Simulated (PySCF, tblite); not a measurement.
# C₅H₁₄AsGa: geometry, infrared bands and NMR shifts

Wanted: the infrared bands and NMR shifts of C₅H₁₄AsGa (`[H][As@OH2+]([H])(CC=C)[GaH-]([CH3])[CH3]`), by calculation.

Programs: tblite 0.8.0 and PySCF 2.14.0, with density-fitted response routines of our own. Each step states its level of theory. These are calculated values for one molecule in the gas phase, unless marked as measured. Atoms count from 0, in the outputs and in this text.

**1. The molecule as given**

21 atoms, charge 0, multiplicity 1; geometry from: force field or distance geometry start.

Bonds of the start (Å): C0–C1 1.34, C1–C2 1.50, C2–As3 1.99, As3–Ga4 2.46, Ga4–C5 2.01, Ga4–C6 1.99, C0–H7 1.08, C0–H8 1.09, C1–H9 1.06, C2–H10 1.10, C2–H11 1.10, As3–H12 1.58, As3–H13 1.54, Ga4–H14 1.63, C5–H15 1.12, C5–H16 1.11, C5–H17 1.11, C6–H18 1.13, C6–H19 1.13, C6–H20 1.11.

**2. Geometry optimisation with GFN2-xTB**

Job settings and geometry (Å):

```
{"job": {"kind": "relax", "xc": "GFN2-xTB", "basis": "xTB"}, "charge": 0, "multiplicity": 1}
C     -3.947200    -0.526300     0.342300
C     -3.093200     0.201700    -0.393800
C     -1.692900    -0.315900    -0.479200
As    -0.393600     1.004600     0.235800
Ga     1.785200     0.053400    -0.395400
C      1.957800    -1.649700     0.648500
C      3.245700     1.349300    -0.023200
H     -3.552300    -1.421000     0.803400
H     -4.981100    -0.201800     0.451900
H     -3.438400     1.098000    -0.851100
H     -1.622700    -1.182900     0.195800
H     -1.459700    -0.595100    -1.515000
H     -0.531800     1.112500     1.808200
H     -0.598400     2.400700    -0.389000
H      1.654100    -0.257800    -1.990100
H      2.460200    -1.417000     1.624400
H      0.957700    -2.058800     0.904600
H      2.570400    -2.415200     0.123800
H      2.877200     2.412900     0.062900
H      3.766800     1.108900     0.948900
H      4.027100     1.316300    -0.804800
```

On the command line:

```console
> OMP_NUM_THREADS=1 python probes_run.py task.json out
```

One launch serves the whole session: the jobs run in the order shown.

Standard output:

```text
step      E/eV     max force
  0    -578.97378    2.223
  1    -579.16288    1.697
  2    -579.38081    1.197
  3    -579.57622    1.045
  4    -579.75228    0.763
  5    -579.83203    0.528
  6    -579.87993    0.588
  7    -579.93059    0.556
  8    -579.97352    0.519
  9    -580.01064    0.443
 10    -580.04307    0.364
 11    -580.07666    0.455
 12    -580.11285    0.398
 13    -580.13860    0.341
 14    -580.15033    0.181
 15    -580.15733    0.157
 16    -580.16347    0.182
 17    -580.16953    0.211
 18    -580.17404    0.125
 19    -580.17668    0.107
 20    -580.17869    0.095
 21    -580.18099    0.124
 22    -580.18329    0.112
 23    -580.18501    0.094
 24    -580.18618    0.067
 25    -580.18731    0.082
 26    -580.18871    0.127
 27    -580.19028    0.132
 28    -580.19173    0.094
 29    -580.19297    0.087
 30    -580.19413    0.088
 31    -580.19536    0.094
 32    -580.19660    0.097
 33    -580.19774    0.094
 34    -580.19885    0.098
 35    -580.19997    0.083
 36    -580.20102    0.102
 37    -580.20192    0.085
 38    -580.20265    0.077
 39    -580.20324    0.068
 40    -580.20378    0.063
 41    -580.20436    0.078
 42    -580.20502    0.072
 43    -580.20576    0.079
 44    -580.20656    0.063
 45    -580.20738    0.088
 46    -580.20823    0.107
 47    -580.20910    0.100
 48    -580.20983    0.066
 49    -580.21035    0.057
 50    -580.21068    0.052
 51    -580.21093    0.041
 52    -580.21117    0.045
 53    -580.21139    0.042
 54    -580.21159    0.033
 55    -580.21178    0.031
 56    -580.21196    0.034
 57    -580.21212    0.026
 58    -580.21223    0.022
 59    -580.21232    0.021
 60    -580.21239    0.016
 61    -580.21245    0.024
 62    -580.21250    0.025
 63    -580.21257    0.018
 64    -580.21264    0.021
 65    -580.21273    0.024
 66    -580.21281    0.023
 67    -580.21290    0.025
 68    -580.21300    0.025
 69    -580.21311    0.026
 70    -580.21320    0.024
 71    -580.21328    0.023
 72    -580.21337    0.022
 73    -580.21349    0.026
 74    -580.21364    0.033
 75    -580.21376    0.034
 76    -580.21383    0.023
 77    -580.21389    0.018
 78    -580.21394    0.019
 79    -580.21401    0.027
 80    -580.21407    0.023
 81    -580.21412    0.015
 82    -580.21418    0.016
 83    -580.21424    0.025
 84    -580.21435    0.039
 85    -580.21449    0.043
 86    -580.21464    0.036
 87    -580.21477    0.025
 88    -580.21488    0.030
 89    -580.21501    0.043
 90    -580.21517    0.043
 91    -580.21533    0.026
 92    -580.21543    0.027
 93    -580.21549    0.025
 94    -580.21557    0.023
 95    -580.21569    0.034
 96    -580.21584    0.047
 97    -580.21597    0.042
 98    -580.21604    0.024
 99    -580.21607    0.014
100    -580.21610    0.017
101    -580.21614    0.019
102    -580.21618    0.021
103    -580.21623    0.018
104    -580.21628    0.017
105    -580.21636    0.021
106    -580.21647    0.032
107    -580.21663    0.044
108    -580.21685    0.045
109    -580.21713    0.041
110    -580.21740    0.039
111    -580.21762    0.030
112    -580.21780    0.031
113    -580.21800    0.034
114    -580.21819    0.044
115    -580.21838    0.031
116    -580.21857    0.030
117    -580.21872    0.031
118    -580.21902    0.040
119    -580.21939    0.049
120    -580.21974    0.049
121    -580.21999    0.038
122    -580.22015    0.043
123    -580.22040    0.048
124    -580.22068    0.034
125    -580.22107    0.039
126    -580.22129    0.034
127    -580.22149    0.027
128    -580.22162    0.029
129    -580.22175    0.026
130    -580.22191    0.032
131    -580.22213    0.033
132    -580.22237    0.032
133    -580.22260    0.034
134    -580.22284    0.032
135    -580.22309    0.034
136    -580.22335    0.036
137    -580.22360    0.029
138    -580.22386    0.029
139    -580.22412    0.040
140    -580.22442    0.050
141    -580.22474    0.039
142    -580.22521    0.035
143    -580.22559    0.036
144    -580.22602    0.043
145    -580.22636    0.051
146    -580.22662    0.035
147    -580.22682    0.030
148    -580.22695    0.031
149    -580.22713    0.031
150    -580.22729    0.026
151    -580.22746    0.027
152    -580.22758    0.021
153    -580.22771    0.018
154    -580.22779    0.017
155    -580.22786    0.018
156    -580.22792    0.020
157    -580.22800    0.022
158    -580.22809    0.023
159    -580.22820    0.024
160    -580.22830    0.023
161    -580.22843    0.025
162    -580.22858    0.026
163    -580.22876    0.025
164    -580.22893    0.026
165    -580.22908    0.030
166    -580.22923    0.028
167    -580.22938    0.025
168    -580.22954    0.025
169    -580.22968    0.027
170    -580.22981    0.027
171    -580.22997    0.030
172    -580.23020    0.039
173    -580.23050    0.039
174    -580.23077    0.030
175    -580.23096    0.033
176    -580.23113    0.036
177    -580.23135    0.040
178    -580.23165    0.040
179    -580.23194    0.039
180    -580.23213    0.040
181    -580.23226    0.039
182    -580.23240    0.027
183    -580.23254    0.020
184    -580.23268    0.026
185    -580.23277    0.022
186    -580.23290    0.029
187    -580.23305    0.031
188    -580.23320    0.029
189    -580.23334    0.029
190    -580.23347    0.028
191    -580.23360    0.030
192    -580.23368    0.024
193    -580.23376    0.017
194    -580.23382    0.015
195    -580.23390    0.015
196    -580.23396    0.018
197    -580.23401    0.017
198    -580.23405    0.012
199    -580.23408    0.010
```

Relaxation path: (not every step is listed)

```tsv
step	energy from step 0 (eV)	largest force (eV/Å)
0	0.0000	2.2235
1	-0.1891	1.6975
2	-0.4070	1.1974
3	-0.6024	1.0454
4	-0.7785	0.7627
5	-0.8582	0.5281
6	-0.9061	0.5881
7	-0.9568	0.5561
8	-0.9997	0.5192
26	-1.2149	0.1269
44	-1.2328	0.0625
62	-1.2387	0.0247
80	-1.2403	0.0234
98	-1.2423	0.0240
116	-1.2448	0.0300
134	-1.2491	0.0319
152	-1.2538	0.0206
170	-1.2560	0.0274
188	-1.2594	0.0292
194	-1.2600	0.0152
195	-1.2601	0.0153
196	-1.2602	0.0185
197	-1.2602	0.0171
198	-1.2603	0.0119
199	-1.2603	0.0100
```

Distances of close pairs at the start and the end, largest changes first:

```tsv
bond	before (Å)	after (Å)	change (Å)
As3–Ga4	2.460	2.861	+0.401
As3–H12	1.582	1.507	-0.075
As3–H13	1.543	1.495	-0.049
Ga4–C6	1.988	2.026	+0.038
C6–H18	1.129	1.096	-0.033
C6–H19	1.129	1.096	-0.033
Ga4–H14	1.630	1.602	-0.028
C5–H15	1.122	1.096	-0.026
```

The end geometry stands in the next job.

**3. Vibrational analysis with GFN2-xTB**

Job settings and geometry (Å):

```
{"job": {"kind": "ir", "xc": "GFN2-xTB", "basis": "xTB"}, "charge": 0, "multiplicity": 1}
C     -4.065207    -0.183555     0.272849
C     -2.951734     0.052857    -0.399391
C     -1.621752    -0.510731    -0.048804
As    -0.389798     0.876847     0.654479
Ga     2.076447    -0.027349    -0.478801
C      2.173812    -1.862193     0.383725
C      3.320281     1.516031    -0.059582
H     -4.080860    -0.837158     1.130372
H     -5.005712     0.256848    -0.010707
H     -2.966853     0.713537    -1.260032
H     -1.714284    -1.297113     0.707338
H     -1.126238    -0.934015    -0.930650
H     -1.346924     1.420810     1.683159
H     -0.810008     1.947400    -0.300009
H      1.205597     0.093164    -1.818330
H      2.477446    -1.770323     1.432568
H      1.212546    -2.387277     0.360461
H      2.906971    -2.513582    -0.101832
H      2.861641     2.480477    -0.304260
H      3.571327     1.526563     1.006877
H      4.264382     1.455706    -0.610496
```

Standard output:

```text
mode    cm-1     km/mol
  1       6.8      0.22
  2      26.9      0.17
  3      32.7      0.59
  4      49.2      0.34
  5      57.9      0.17
  6      62.8      0.01
  7      78.9      0.73
  8      94.4      1.02
  9     106.0      7.31
 10     120.2      4.62
 11     187.5      3.32
 12     228.1      0.79
 13     396.5      4.43
 14     447.9    106.75
 15     469.6     93.28
 16     477.4     31.01
 17     522.9     10.03
 18     531.9     71.53
 19     575.6      9.02
 20     616.3    245.75
 21     632.1    112.00
 22     640.2     12.07
 23     652.3    146.01
 24     686.8    239.59
 25     754.4     38.83
 26     857.0     49.36
 27     887.7     18.70
 28     948.6     24.08
 29     989.9    193.95
 30    1003.4     18.27
 31    1047.8     17.43
 32    1163.8     44.59
 33    1186.3      2.53
 34    1282.1     14.29
 35    1284.2      6.09
 36    1289.7      6.01
 37    1402.1      7.84
 38    1429.5      1.36
 39    1446.4      3.72
 40    1451.6     39.77
 41    1453.8     63.47
 42    1459.4     59.21
 43    1474.3    372.04
 44    1701.2     26.98
 45    1882.8    792.60
 46    1963.6    507.09
 47    2895.4     34.21
 48    2914.9     14.96
 49    2915.6     37.56
 50    2918.1     15.66
 51    2919.8     78.04
 52    2922.6     28.05
 53    2931.2     50.22
 54    2936.8     25.25
 55    3019.1     34.52
 56    3093.3     21.10
 57    3126.1     39.16
```

Which atoms move in the most intense modes:

```tsv
cm⁻¹	km/mol	atoms
616	245.8	H12 29 %, H20 12 %, H17 11 %
632	112.0	H13 19 %, H12 18 %, H10 11 %
652	146.0	H15 22 %, H19 17 %, H16 15 %, H18 12 %
687	239.6	H14 46 %, H19 12 %
990	193.9	H13 48 %, H12 48 %
1474	372.0	H14 64 %, H17 11 %
1883	792.6	H12 98 %
1964	507.1	H13 98 %
```

**4. Shielding tensors: PBE0/pcSseg-1**

Settings changed since step 3:

```diff
@@ -1,2 +1,2 @@
-{"job": {"kind": "ir", "xc": "GFN2-xTB", "basis": "xTB"}, "charge": 0, "multiplicity": 1}
+{"job": {"kind": "nmr", "xc": "PBE0", "basis": "pcSseg-1"}, "charge": 0, "multiplicity": 1}
 C     -4.065207    -0.183555     0.272849
```

With the program's defaults for keys left out, this is: GIAO PBE0/pcSseg-1 NMR shielding, non-relativistic, gas phase.

Standard output:

```text
coarse grid: 75256 points
cycle   1  E = -4358.2581165613  dE = -1.171e+00  |g| = 1.264e+00  |ddm| = 4.066e+00
cycle   2  E = -4358.1786115699  dE =  7.950e-02  |g| = 1.354e+00  |ddm| = 1.366e+00
cycle   3  E = -4358.4034599095  dE = -2.248e-01  |g| = 1.467e-01  |ddm| = 9.062e-01
cycle   4  E = -4358.4066797381  dE = -3.220e-03  |g| = 3.404e-02  |ddm| = 1.363e-01
cycle   5  E = -4358.4068838630  dE = -2.041e-04  |g| = 6.706e-03  |ddm| = 3.306e-02
cycle   6  E = -4358.4068931759  dE = -9.313e-06  |g| = 2.687e-03  |ddm| = 7.699e-03
final grid: 157616 points
cycle   7  E = -4358.4069493191  dE =  2.554e-06  |g| = 4.188e-03  |ddm| = 5.717e-03
cycle   8  E = -4358.4069410826  dE =  8.237e-06  |g| = 7.038e-03  |ddm| = 8.354e-03
cycle   9  E = -4358.4069537988  dE = -1.272e-05  |g| = 4.529e-04  |ddm| = 5.302e-03
cycle  10  E = -4358.4069538553  dE = -5.649e-08  |g| = 5.552e-05  |ddm| = 4.812e-04
cycle  11  E = -4358.4069538558  dE = -4.866e-10  |g| = 6.724e-06  |ddm| = 3.842e-05
converged SCF energy = -4358.4069538558

GIAO shielding tensors (ppm)
atom      isotropic    diamagn.    paramagn.     s11        s22        s33       span
  0 C       66.998     251.795    -184.797    -42.464     86.604    156.855    199.319
  1 C       38.497     255.993    -217.496    -86.614     48.801    153.303    239.917
  2 C      157.290     250.091     -92.802    144.124    150.717    177.028     32.903
  3 As    1592.880    2881.162   -1288.282   1377.417   1526.005   1875.217    497.800
  4 Ga    1276.761    2639.057   -1362.296   1131.595   1340.080   1358.607    227.012
  5 C      189.367     253.157     -63.790    179.164    192.952    195.985     16.821
  6 C      188.499     251.926     -63.427    178.216    192.991    194.289     16.073
  7 H       26.335      30.860      -4.524     22.424     25.271     31.310      8.886
  8 H       26.472      26.899      -0.427     23.382     25.125     30.909      7.527
  9 H       25.420      30.925      -5.505     22.327     24.108     29.824      7.498
 10 H       29.323      34.168      -4.845     24.341     28.581     35.048     10.707
 11 H       28.987      33.283      -4.296     23.335     29.695     33.931     10.596
 12 H       28.270      32.355      -4.085     21.339     23.623     39.848     18.509
 13 H       28.347      33.580      -5.233     22.348     23.984     38.709     16.361
 14 H       25.749      30.746      -4.997     19.057     24.296     33.895     14.838
 15 H       31.357      31.076       0.281     27.091     28.626     38.354     11.263
 16 H       31.414      33.832      -2.418     25.663     30.851     37.729     12.066
 17 H       31.625      28.901       2.724     26.853     27.753     40.269     13.416
 18 H       31.315      31.656      -0.341     26.036     29.839     38.070     12.035
 19 H       31.376      30.363       1.013     26.677     29.138     38.313     11.636
 20 H       31.620      27.802       3.818     26.904     27.770     40.185     13.281
```

Run time: 1.8 min. Hardware: 1 thread of Intel Xeon at 2.70GHz, shared host; peak memory 1.1 GiB.

The references, computed at this level on geometries of the same kind, shield at (ppm): 1H TMS 31.72, 13C TMS 186.9, 75As AsH3 1989. Their shielding less the atom's gives the shift. The references are single molecules in the gas phase. Shifts against hydride references such as AlH4− lie on their own scale. Atoms listed in one row are averaged.

```tsv
atoms	environment	σ (ppm)	δ (ppm)
C1	carbon bonded to 2 C, H	38.5	148.4
C0	carbon bonded to C, 2 H	67.0	119.9
C2	carbon bonded to C, As, 2 H	157.3	29.6
C6	carbon bonded to Ga, 3 H	188.5	-1.6
C5	carbon bonded to Ga, 3 H	189.4	-2.4
H9	hydrogen on a carbon bonded to 2 C	25.42	6.30
H14	hydrogen on a Ga bonded to 2 C, As	25.75	5.97
H7	hydrogen on a carbon bonded to C	26.34	5.38
H8	hydrogen on a carbon bonded to C	26.47	5.24
H12	hydrogen on an arsenic bonded to C, Ga	28.27	3.45
H13	hydrogen on an arsenic bonded to C, Ga	28.35	3.37
H11	hydrogen on a carbon bonded to C, As	28.99	2.73
H10	hydrogen on a carbon bonded to C, As	29.32	2.39
H18, H19, H20	hydrogen on a carbon bonded to Ga	31.44	0.28
H15, H16, H17	hydrogen on a carbon bonded to Ga	31.47	0.25
As3	arsenic bonded to C, Ga, 2 H	1593	396
Ga4	Ga bonded to 2 C, As, H	1277	–
```

Charges from the same density, by scheme (e):

```tsv
atoms	Mulliken	IAO	Hirshfeld	ESP fit
C0	-0.15	-0.33	-0.11	-0.49
C1	-0.22	-0.13	-0.04	-0.18
C2	-0.32	-0.42	-0.11	0.01
As3	-0.09	0.36	0.23	-0.04
Ga4	0.68	0.52	0.36	0.70
C5	-0.68	-0.72	-0.26	-0.63
C6	-0.68	-0.71	-0.26	-0.74
```

Mayer bond orders: C0–C1 1.96, C1–C2 1.03, C2–As3 0.98, As3–Ga4 0.20, Ga4–C5 0.88, Ga4–C6 0.90.

**5. Summary of results**

```
                                                              quantity                                                           value
                             strongest single infrared mode (GFN2-xTB)                                           1883 cm⁻¹, 793 km/mol
                                          zero-point energy (GFN2-xTB)                                                   98.1 kcal/mol
                                13C shifts against TMS (PBE0/pcSseg-1)                              148.4, 119.9, 29.6, -1.6, -2.4 ppm
1H shifts against TMS (PBE0/pcSseg-1, means over atoms taken as alike)  6.30, 5.97, 5.38, 5.24, 3.45, 3.37, 2.73, 2.39, 0.28, 0.25 ppm
                              75As shifts against AsH3 (PBE0/pcSseg-1)                                                         396 ppm
                                      shieldings of Ga (PBE0/pcSseg-1)                                                  Ga4 1276.8 ppm
```

What this shows: The optimisation took 199 steps and gained 1.260 eV; among the close pairs (by a distance rule), As3–Ga4 changed most, from 2.460 to 2.861 Å. All 57 modes are real, so the xTB geometry is a minimum. The strongest single mode, at 1883 cm⁻¹, moves mainly H12. GFN2-xTB is a fitted tight-binding method: band positions and strengths are rough. Its intensities can rank the bands wrongly. At PBE0/pcSseg-1: The widest tensor belongs to As3: span 498 ppm, with a paramagnetic part of -1288 ppm. Spin-orbit coupling is left out, which matters for shieldings and couplings at and beside the heavy atoms.
